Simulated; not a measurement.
# NaCl: a trial structure relaxed, part 4 of 4

Where does this trial cell of NaCl go when cell and atoms are let free, and does the end survive a random kick?

DFT PBE, scalar-relativistic, plane waves, PAW. Earlier steps stand in the parts before.

## (11) Kicked and relaxed without symmetry

Atoms are moved at random (σ = 0.1 Å a coordinate) and the cell is strained at random (σ = 1.5 % a component).

File input.yaml:

```yaml
crystal:
  lattice:
    - [0.0421779832, 3.7535688202, 0.0619601133]
    - [1.879588184, -1.9699490458, -6.8821719453]
    - [-7.433533097, -0.0843559665, 0.0458722403]
  atoms:
    - { symbol: Na, position: [0.7137869426, 0.4092040122, 0.8524641967] }
    - { symbol: Na, position: [0.6813674224, 0.4030192513, 0.3444969514] }
    - { symbol: Na, position: [0.9794520475, 0.9022556708, 0.7183888509] }
    - { symbol: Na, position: [0.9891080777, 0.9352882576, 0.2196762233] }
    - { symbol: Cl, position: [0.2656599849, 0.5793602994, 0.6592951993] }
    - { symbol: Cl, position: [0.3355171515, 0.5943089274, 0.1631436929] }
    - { symbol: Cl, position: [0.5048107166, 0.0928087946, 0.5250242332] }
    - { symbol: Cl, position: [0.5302976568, 0.0837547867, 0.0175106523] }
basis:
  ecutwfc: 420
kpoints:
  mp_grid: { grid: [4, 4, 2] }
hamiltonian:
  xc: pbe
scf:
  occupations: { method: gaussian, width: 0.1 }
  lower_state_search: "off"
output:
  forces: true
  stress: true
  eigenvalues: true
relax:
  adjacent_minimum: "off"
  f_tol: 0.025
  max_steps: 60
  cell: { stress_tol: 0.25 }
```

Command:

```bash
dft run input.yaml --threads 1 --pin off --max-ram 2560MiB --backend cpu --events-out ev --progress --plain --runs-dir out
```

Standard output:

```text
Warning: RAYON_NUM_THREADS=1 ignored (pool sized by the plan → 1); use --threads N
Engine: dft, aarch64-unknown-linux-gnu
Pseudopotentials: kind: paw
Pseudopotential: Na, paw, valence charge 9, recommended cutoff 420 eV (normal), Na.paw
Pseudopotential: Cl, paw, valence charge 7, recommended cutoff 420 eV (normal), Cl.paw
Functional definition: PBE
  parameter kappa = 0.804
  parameter beta = 0.06672455060314922
  exchange = pbe_x(kappa = kappa, mu = beta*pi^2/3)
  correlation = pbe_c(beta = beta)
Crystal: 8 atoms, lattice volume = 190.759 Å³
Basis set: ecut = 420 eV, 3735 PW (Γ), exchange–correlation on 54×100×100 points (8 copies of the dense FFT grid, shifted against one another)
Bands: 40, of which v1, the nominal top of the filled ones, is band 32 counted from 1 (31 counted from 0)
Symmetry: 1 space group operations
Space group: P1 (ITA 1), of the structure as read, at distance tolerance 5.8e-5 Å
k-points: 20 of 32 (time reversal used)
Non-local potential: Na, projectors of the file, l = 0: 3, l = 1: 2, l = 2: 1
Non-local potential: Cl, projectors of the file, l = 0: 2, l = 1: 2, l = 2: 2
PAW form: soft (Blöchl's): semilocal exchange-correlation on the pseudo side does not see the compensation charge
PAW one-centre angular grid: Na, 110 points (default); XC on 64 Gauss nodes
PAW one-centre angular grid: Cl, 110 points (default); XC on 64 Gauss nodes
Initial density: superposition of atomic densities (neutral atoms: chi_scale 0, normalization atom), corrected by the library's trained network
Initial wavefunctions: pseudopotential atomic-orbital guess
Functional: x = pbe(κ = 0.804, μ = 0.2195149727645171), c = pbe(β = 0.06672455060314922)
SCF iter   1: F=—  HF=-10277.450747 eV  |F-HF|=—  |Δ(HF+E_count)|=         —  Δρ=4.62e-4  dr2=3.68e-4  ethr=1.77e-3  ⟨swp⟩=8.9  Hψ=3361  notcnv=0
preconditioner: auto → Resta (q_TF=auto, 2.274 Å⁻¹)  ε∞=2.7  [insulator: Δε(μ)=4.254 eV  Ē_g=11.710 eV  σ=0.100 eV  W_gap=1.00  n_scr=42 (ndim 8)  ℏωp=15.2 eV  f_vac=0.093  D(μ)=0.00/eV (n_scr^D=0)  ε∞_Penn≈2.7]
SCF iter   2: F=—  HF=-10277.450053 eV  |F-HF|=—  |Δ(HF+E_count)|=   6.94e-4  Δρ=2.56e-4  dr2=1.17e-4  ethr=5.75e-7  ⟨swp⟩=3.0  Hψ=1882  notcnv=0
SCF iter   3: F=—  HF=-10277.450251 eV  |F-HF|=—  |Δ(HF+E_count)|=   1.98e-4  Δρ=1.16e-4  dr2=2.80e-5  ethr=1.83e-7  ⟨swp⟩=2.0  Hψ=954  notcnv=0
SCF iter   4: F=—  HF=-10277.450341 eV  |F-HF|=—  |Δ(HF+E_count)|=   8.99e-5  Δρ=2.54e-5  dr2=1.75e-6  ethr=4.38e-8  ⟨swp⟩=2.0  Hψ=1054  notcnv=0
SCF iter   5: F=—  HF=-10277.450345 eV  |F-HF|=—  |Δ(HF+E_count)|=   3.57e-6  Δρ=9.94e-6  dr2=2.19e-7  ethr=2.74e-9  ⟨swp⟩=2.0  Hψ=1012  notcnv=0
SCF iter   6: F=-10277.450345 eV  HF=-10277.450345 eV  |F-HF|=2.32e-9  |Δ(HF+E_count)|=   1.78e-7  Δρ=2.46e-6  dr2=1.48e-8  ethr=1.56e-10  ⟨swp⟩=9.7  Hψ=3465  notcnv=0
SCF 1 converged in 6 iterations: F = -10277.450345 eV  dr2 = 1.48e-8
relax step   1: F+E_penalty+E_count = -10277.45034491 eV  Δ(F+E_penalty+E_count) = +0.000e0 eV  max|allowed force component| = 2.848e-1 eV/Å  Δτ_max = 0.0000 Å  P = -0.057 GPa  Ω = 190.759 Å³  (6 SCF iters, dr2 threshold 1.00e-7 eV, accepted)
Crystal: 8 atoms, lattice volume = 189.087 Å³
Basis set: ecut = 420 eV, 3699 PW (Γ), exchange–correlation on 54×100×100 points (8 copies of the dense FFT grid, shifted against one another)
Initial density: handed on by an earlier stage of this run
Initial wavefunctions: those handed on with the density
iter 1 solved again at ethr=3.22e-4 eV; its pass at ethr=3.10e-3 eV (dr2=2.06e-1 eV) is discarded
SCF iter   1: F=—  HF=-10277.599330 eV  |F-HF|=—  |Δ(HF+E_count)|=         —  Δρ=1.23e-2  dr2=2.07e-1  ethr=3.22e-4  ⟨swp⟩=1.0  Hψ=3944  notcnv=0
preconditioner: auto → Resta (q_TF=auto, 2.278 Å⁻¹)  ε∞=2.7  [insulator: Δε(μ)=4.337 eV  Ē_g=11.735 eV  σ=0.100 eV  W_gap=1.00  n_scr=42 (ndim 8)  ℏωp=15.3 eV  f_vac=0.090  D(μ)=0.00/eV (n_scr^D=0)  ε∞_Penn≈2.7]
SCF iter   2: F=—  HF=-10277.533671 eV  |F-HF|=—  |Δ(HF+E_count)|=   6.57e-2  Δρ=6.04e-3  dr2=4.65e-2  ethr=3.22e-4  ⟨swp⟩=2.0  Hψ=1409  notcnv=0
SCF iter   3: F=—  HF=-10277.515523 eV  |F-HF|=—  |Δ(HF+E_count)|=   1.81e-2  Δρ=6.47e-4  dr2=7.58e-4  ethr=7.27e-5  ⟨swp⟩=2.0  Hψ=1396  notcnv=0
SCF iter   4: F=—  HF=-10277.515509 eV  |F-HF|=—  |Δ(HF+E_count)|=   1.35e-5  Δρ=1.78e-4  dr2=4.53e-5  ethr=1.18e-6  ⟨swp⟩=2.0  Hψ=1205  notcnv=0
SCF iter   5: F=—  HF=-10277.515540 eV  |F-HF|=—  |Δ(HF+E_count)|=   3.10e-5  Δρ=4.68e-5  dr2=4.87e-6  ethr=7.09e-8  ⟨swp⟩=2.0  Hψ=1289  notcnv=0
SCF iter   6: F=-10277.515544 eV  HF=-10277.515543 eV  |F-HF|=3.11e-7  |Δ(HF+E_count)|=   3.04e-6  Δρ=1.05e-5  dr2=2.74e-7  ethr=1.25e-9  ⟨swp⟩=8.2  Hψ=3769  notcnv=0
SCF 2 converged in 6 iterations: F = -10277.515544 eV  dr2 = 2.74e-7
relax step   2: F+E_penalty+E_count = -10277.51554353 eV  Δ(F+E_penalty+E_count) = -6.520e-2 eV  max|allowed force component| = 1.386e-1 eV/Å  Δτ_max = 0.1670 Å  P = -0.019 GPa  Ω = 189.087 Å³  energy of the carried Pulay correction = +3.700e-5 eV  (6 SCF iters, dr2 threshold 8.00e-7 eV, accepted)
Crystal: 8 atoms, lattice volume = 187.680 Å³
Basis set: ecut = 420 eV, 3671 PW (Γ), exchange–correlation on 54×100×100 points (8 copies of the dense FFT grid, shifted against one another)
iter 1 solved again at ethr=9.63e-5 eV; its pass at ethr=3.10e-3 eV (dr2=6.16e-2 eV) is discarded
SCF iter   1: F=—  HF=-10277.582559 eV  |F-HF|=—  |Δ(HF+E_count)|=         —  Δρ=7.18e-3  dr2=6.20e-2  ethr=9.63e-5  ⟨swp⟩=1.0  Hψ=3953  notcnv=0
preconditioner: auto → Resta (q_TF=auto, 2.280 Å⁻¹)  ε∞=2.7  [insulator: Δε(μ)=4.410 eV  Ē_g=11.781 eV  σ=0.100 eV  W_gap=1.00  n_scr=42 (ndim 8)  ℏωp=15.3 eV  f_vac=0.088  D(μ)=0.00/eV (n_scr^D=0)  ε∞_Penn≈2.7]
SCF iter   2: F=—  HF=-10277.564236 eV  |F-HF|=—  |Δ(HF+E_count)|=   1.83e-2  Δρ=3.68e-3  dr2=1.77e-2  ethr=9.63e-5  ⟨swp⟩=1.0  Hψ=800  notcnv=0
SCF iter   3: F=—  HF=-10277.557641 eV  |F-HF|=—  |Δ(HF+E_count)|=   6.60e-3  Δρ=3.57e-4  dr2=2.43e-4  ethr=2.77e-5  ⟨swp⟩=2.0  Hψ=1026  notcnv=0
SCF iter   4: F=—  HF=-10277.557674 eV  |F-HF|=—  |Δ(HF+E_count)|=   3.38e-5  Δρ=1.34e-4  dr2=2.81e-5  ethr=3.80e-7  ⟨swp⟩=2.0  Hψ=1440  notcnv=0
SCF iter   5: F=—  HF=-10277.557694 eV  |F-HF|=—  |Δ(HF+E_count)|=   1.91e-5  Δρ=2.40e-5  dr2=1.11e-6  ethr=4.39e-8  ⟨swp⟩=2.1  Hψ=1285  notcnv=0
SCF iter   6: F=-10277.557695 eV  HF=-10277.557695 eV  |F-HF|=1.56e-7  |Δ(HF+E_count)|=   1.06e-6  Δρ=6.20e-6  dr2=5.84e-8  ethr=1.25e-9  ⟨swp⟩=7.5  Hψ=3305  notcnv=0
SCF 3 converged in 6 iterations: F = -10277.557695 eV  dr2 = 5.84e-8
relax step   3: F+E_penalty+E_count = -10277.55769473 eV  Δ(F+E_penalty+E_count) = -4.215e-2 eV  max|allowed force component| = 1.083e-2 eV/Å  Δτ_max = 0.1048 Å  P = -0.041 GPa  Ω = 187.680 Å³  energy of the carried Pulay correction = +6.838e-5 eV  (6 SCF iters, dr2 threshold 8.00e-7 eV, accepted)
Basis set: ecut = 420 eV, 3671 PW (Γ), exchange–correlation on 50×100×100 points (8 copies of the dense FFT grid, shifted against one another)
Initial wavefunctions: pseudopotential atomic-orbital guess (no wavefunctions were taken with the density)
iter 1 solved again at ethr=1.84e-7 eV; its pass at ethr=3.10e-3 eV (dr2=1.18e-4 eV) is discarded
SCF iter   1: F=—  HF=-10277.556936 eV  |F-HF|=—  |Δ(HF+E_count)|=         —  Δρ=8.93e-5  dr2=4.12e-7  ethr=1.84e-7  ⟨swp⟩=3.5  Hψ=5421  notcnv=0
preconditioner: auto → Resta (q_TF=auto, 2.280 Å⁻¹)  ε∞=2.7  [insulator: Δε(μ)=4.425 eV  Ē_g=11.794 eV  σ=0.100 eV  W_gap=1.00  n_scr=42 (ndim 8)  ℏωp=15.3 eV  f_vac=0.088  D(μ)=0.00/eV (n_scr^D=0)  ε∞_Penn≈2.7]
SCF iter   2: F=—  HF=-10277.557438 eV  |F-HF|=—  |Δ(HF+E_count)|=   5.02e-4  Δρ=4.50e-5  dr2=1.12e-7  ethr=6.44e-10  ⟨swp⟩=2.0  Hψ=1440  notcnv=0
SCF iter   3: F=—  HF=-10277.557614 eV  |F-HF|=—  |Δ(HF+E_count)|=   1.76e-4  Δρ=2.28e-6  dr2=6.73e-9  ethr=1.75e-10  ⟨swp⟩=2.0  Hψ=1360  notcnv=0
SCF iter   4: F=-10277.557614 eV  HF=-10277.557614 eV  |F-HF|=3.30e-8  |Δ(HF+E_count)|=   1.92e-7  Δρ=8.30e-7  dr2=9.82e-10  ethr=3.13e-12  ⟨swp⟩=6.5  Hψ=2868  notcnv=0
SCF 4 converged in 4 iterations: F = -10277.557614 eV  dr2 = 9.82e-10
relax step   4: F+E_penalty+E_count = -10277.55761411 eV  Δ(F+E_penalty+E_count) = +8.062e-5 eV  max|allowed force component| = 1.086e-2 eV/Å  Δτ_max = 0.0000 Å  P = -0.040 GPa  Ω = 187.680 Å³  stress off target by 1.18e-1 GPa  SCF on the basis re-selected at this cell (its energy is not comparable with the rows above)  (4 SCF iters)
basis re-selected at this cell: Δ(F+E_penalty+E_count) = +8.062e-5 eV, ΔP = +0.001 GPa vs the last step (what re-selecting the basis moved, of the pressure what is left beyond the Pulay correction that the steps carried, after the strain that the cell walked since its last selection, with what the two solves' SCF thresholds leave and, on support functions, any second-order correction that the steps lacked; it is no measure of the basis error at this ecutwfc). The dense FFT grid was sized anew with the basis: this SCF ran on 25×50×50 points, the steps before it on 27×50×50, so part of this shift can come from that change (see relax.cell in the input reference). This SCF's stress stands 1.18e-1 GPa from its target on what of the cell is left free (relax.cell.stress_tol is 2.50e-1 GPa) and its largest allowed force component is 1.09e-2 eV/Å (relax.f_tol is 2.50e-2 eV/Å): within both
SCF converged after 4 iterations
Free energy (F): -10277.557614 eV
Harris-Foulkes:  -10277.557614 eV  (|F-HF|=3.30e-8)
Internal energy: -10277.557614 eV  (E = F + TS)
E sigma→0 (E₀):  -10277.557614 eV
Fermi energy:    3.368095 eV
--- Per-component energies (eV) ---
  E_band       = -959.817283
  E_kinetic    = 1130.906618
  E_local      = -6222.350415  (includes V_loc(G=0)·N_el)
  E_nonlocal   = 573.979188
  E_hartree    = 2198.787205
  E_xc         = -587.761023
  E_vxc        = -692.740371  (∫ρ·V_xc dr)
  E_paw        = -3690.093169  (= ΣΔE_a)
  E_vpaw       = -147.186550  (= ΣTr[D̂ρ^β])
  E_aug_tail   = 0.000186  (compensation charges beyond the density's cutoff)
  E_ewald      = -3681.026206
  E_smearing   = -0.000000  (= −TS)
  E_closure    = 0.000000  (closes the sum)
  Σ components = -10277.557614   (vs F -10277.557614, Δ=0.00e0)
--- Forces (eV/Å), atoms counted from 1 ---
  atom   1  Na    -0.00358077    -0.00145054     0.00148333
  atom   2  Na     0.00005813     0.00384523     0.00328129
  atom   3  Na    -0.00280703    -0.00746692     0.00033503
  atom   4  Na    -0.00255872    -0.00349894     0.00244960
  atom   5  Cl     0.00577642     0.00622541     0.00012359
  atom   6  Cl     0.00249799    -0.01050619    -0.00618118
  atom   7  Cl    -0.00358438     0.01086002    -0.00088032
  atom   8  Cl     0.00418621     0.00198404    -0.00061656
  max |Σ_I F_I| component: 1.21e-5 eV/Å
--- Stress (GPa, compression-positive) ---
       -0.035653      -0.047209       0.004953
       -0.047209      -0.042645      -0.063301
        0.004953      -0.063301      -0.042088
  P = ⅓ Tr σ = -0.0401 GPa (-0.401 kbar)
--- Band table (eV; the first three rows and the last of 20) ---
  k-point 0: bands = ["-48.3511", "-48.3499", "-48.3492", "-48.3480", "-20.2936", "-20.2893", "-20.2793", "-20.2689", "-20.2688", "-20.2671", "-20.2648", "-20.2646", "-20.2619", "-20.2403", "-20.2384", "-20.2378", "-11.6907", "-11.4114", "-11.3980", "-11.3001", "-1.0015", "-0.9507", "-0.7103", "-0.0016", "0.6672", "0.8267", "0.8348", "0.9069", "0.9547", "0.9586", "0.9699", "1.1528", "5.5786", "8.0203", "8.1208", "8.4958", "9.5249", "9.9096", "10.5966", "10.7289"]
  k-point 1: bands = ["-48.3509", "-48.3501", "-48.3491", "-48.3481", "-20.2850", "-20.2841", "-20.2815", "-20.2808", "-20.2663", "-20.2663", "-20.2655", "-20.2652", "-20.2515", "-20.2505", "-20.2394", "-20.2387", "-11.5555", "-11.5537", "-11.3516", "-11.3492", "-0.6547", "-0.6529", "-0.1752", "-0.1731", "0.0918", "0.0928", "0.8554", "0.8599", "0.8911", "0.8940", "1.0564", "1.0583", "6.8917", "6.8941", "8.7152", "8.7211", "9.6318", "9.6373", "10.6466", "10.6510"]
  k-point 2: bands = ["-48.3510", "-48.3499", "-48.3492", "-48.3480", "-20.2936", "-20.2858", "-20.2791", "-20.2693", "-20.2689", "-20.2682", "-20.2671", "-20.2646", "-20.2617", "-20.2403", "-20.2384", "-20.2378", "-11.6516", "-11.4542", "-11.3984", "-11.2997", "-1.0267", "-0.7324", "-0.6543", "-0.0594", "0.5513", "0.6970", "0.7902", "0.7933", "0.9550", "1.0042", "1.0095", "1.1526", "6.0148", "7.7447", "7.8439", "8.9422", "9.2325", "10.2355", "10.2488", "10.5906"]
  k-point 19: bands = ["-48.3502", "-48.3493", "-48.3484", "-48.3474", "-20.2893", "-20.2884", "-20.2780", "-20.2775", "-20.2753", "-20.2748", "-20.2697", "-20.2692", "-20.2613", "-20.2603", "-20.2476", "-20.2466", "-11.3084", "-11.3065", "-11.2352", "-11.2345", "-0.7880", "-0.7833", "-0.5123", "-0.5090", "0.0428", "0.0467", "0.1651", "0.1706", "0.4340", "0.4365", "0.7514", "0.7560", "8.2182", "8.2279", "8.5569", "8.5673", "9.2740", "9.3021", "10.4781", "10.4869"]
--- Relaxed structure (3 steps of the walk, 3 accepted, 1 SCFs on fresh bases) ---
  F+E_penalty+E_count = -10277.55761411 eV   max|allowed force component| = 1.086e-2 eV/Å   (the final SCF, on the basis selected at the relaxed cell)
  cell:  # Å, volume = 187.6799 Å³
    - [0.018764998041773367, 3.7077247669522775, 0.02130853502648189]
    - [1.8457418949037656, -1.8834056811973572, -6.839306893489955]
    - [-7.413641468796054, -0.03695418619367515, 0.0019537793907521556]
  atoms:
    - { symbol: Na, position: [0.7080258849316465, 0.41366710333106843, 0.8534626026415196] }
    - { symbol: Na, position: [0.7066524618814038, 0.4138157925317931, 0.3537642041053075] }
    - { symbol: Na, position: [0.9553058652781427, 0.9138087379014939, 0.7278381548430678] }
    - { symbol: Na, position: [0.9563663803874897, 0.9137179675491148, 0.22759913837250098] }
    - { symbol: Cl, position: [0.2929115029679263, 0.586582370954222, 0.6474204553391807] }
    - { symbol: Cl, position: [0.29999433860279195, 0.5857562382940892, 0.1470167785571373] }
    - { symbol: Cl, position: [0.5376307962819292, 0.08642585614230662, 0.5213132635544906] }
    - { symbol: Cl, position: [0.54311276966867, 0.08622593329591177, 0.021585402586795862] }
```

Run time: 37 s. Hardware: 1 thread of Arm Neoverse V2, shared host; peak memory 0.41 GiB.

Step by step:

```
step  E - E(step 1) (eV/cell)  largest force component (eV/Å)  pressure (GPa)  volume (Å³)
   1                   0.0000                          0.2848           -0.06       190.76
   2                  -0.0652                          0.1386           -0.02       189.09
   3                  -0.1074                          0.0108           -0.04       187.68
   4                  -0.1073                          0.0109           -0.04       187.68
```

Step 1 is the start. Step 4 repeats the geometry before it on a plane-wave basis chosen anew for that cell, so its energy need not be comparable with the rows above.

|  | before | after | change |
| --- | --- | --- | --- |
| a (Å) | 3.754 | 3.708 | -1.2 % |
| b (Å) | 7.401 | 7.330 | -1.0 % |
| c (Å) | 7.434 | 7.414 | -0.3 % |
| α (°) | 104.87 | 104.52 | -0.3 % |
| β (°) | 91.29 | 90.58 | -0.8 % |
| γ (°) | 106.18 | 105.13 | -1.0 % |
| volume (Å³/atom) | 23.84 | 23.46 | -1.6 % |
| shortest distance (Å) | 2.708 | 2.844 | +5.0 % |
| space group (0.01 Å) | P1 | P1 | same |

Against the unmoved cell on the same mesh the energy changed by +0.1 meV/atom and the volume by +0.3 %. At a tolerance of 0.1 Å, which suits this loose relaxation, its space group is Cc.

## (12) Outcome

This closing draws on all 4 parts. Changes of volume or cell count from the first structure of part 1.

| quantity | value |
| --- | --- |
| symmetry at the end (tolerance 0.02 Å) | space group I4_1md (No. 109) |
| conventional cell | a = 3.702 Å, b = 3.702 Å, c = 13.652 Å, α = 90.00°, β = 90.00°, γ = 90.00° |
| volume | 23.38 Å³/atom |
| energy over the elements (uncorrected; H, N, O, F and Cl as molecules) | -1.77 eV/atom |
| gap on the mesh | 4.43 eV |

**Reading.** The space group I4_1md (No. 109) is kept, and the volume per atom grows by 26.1 % from the first guess. A negative formation energy is needed for stability but isn't enough; other structures and compounds were not set against it here. The kick test gives no clear verdict at this accuracy.
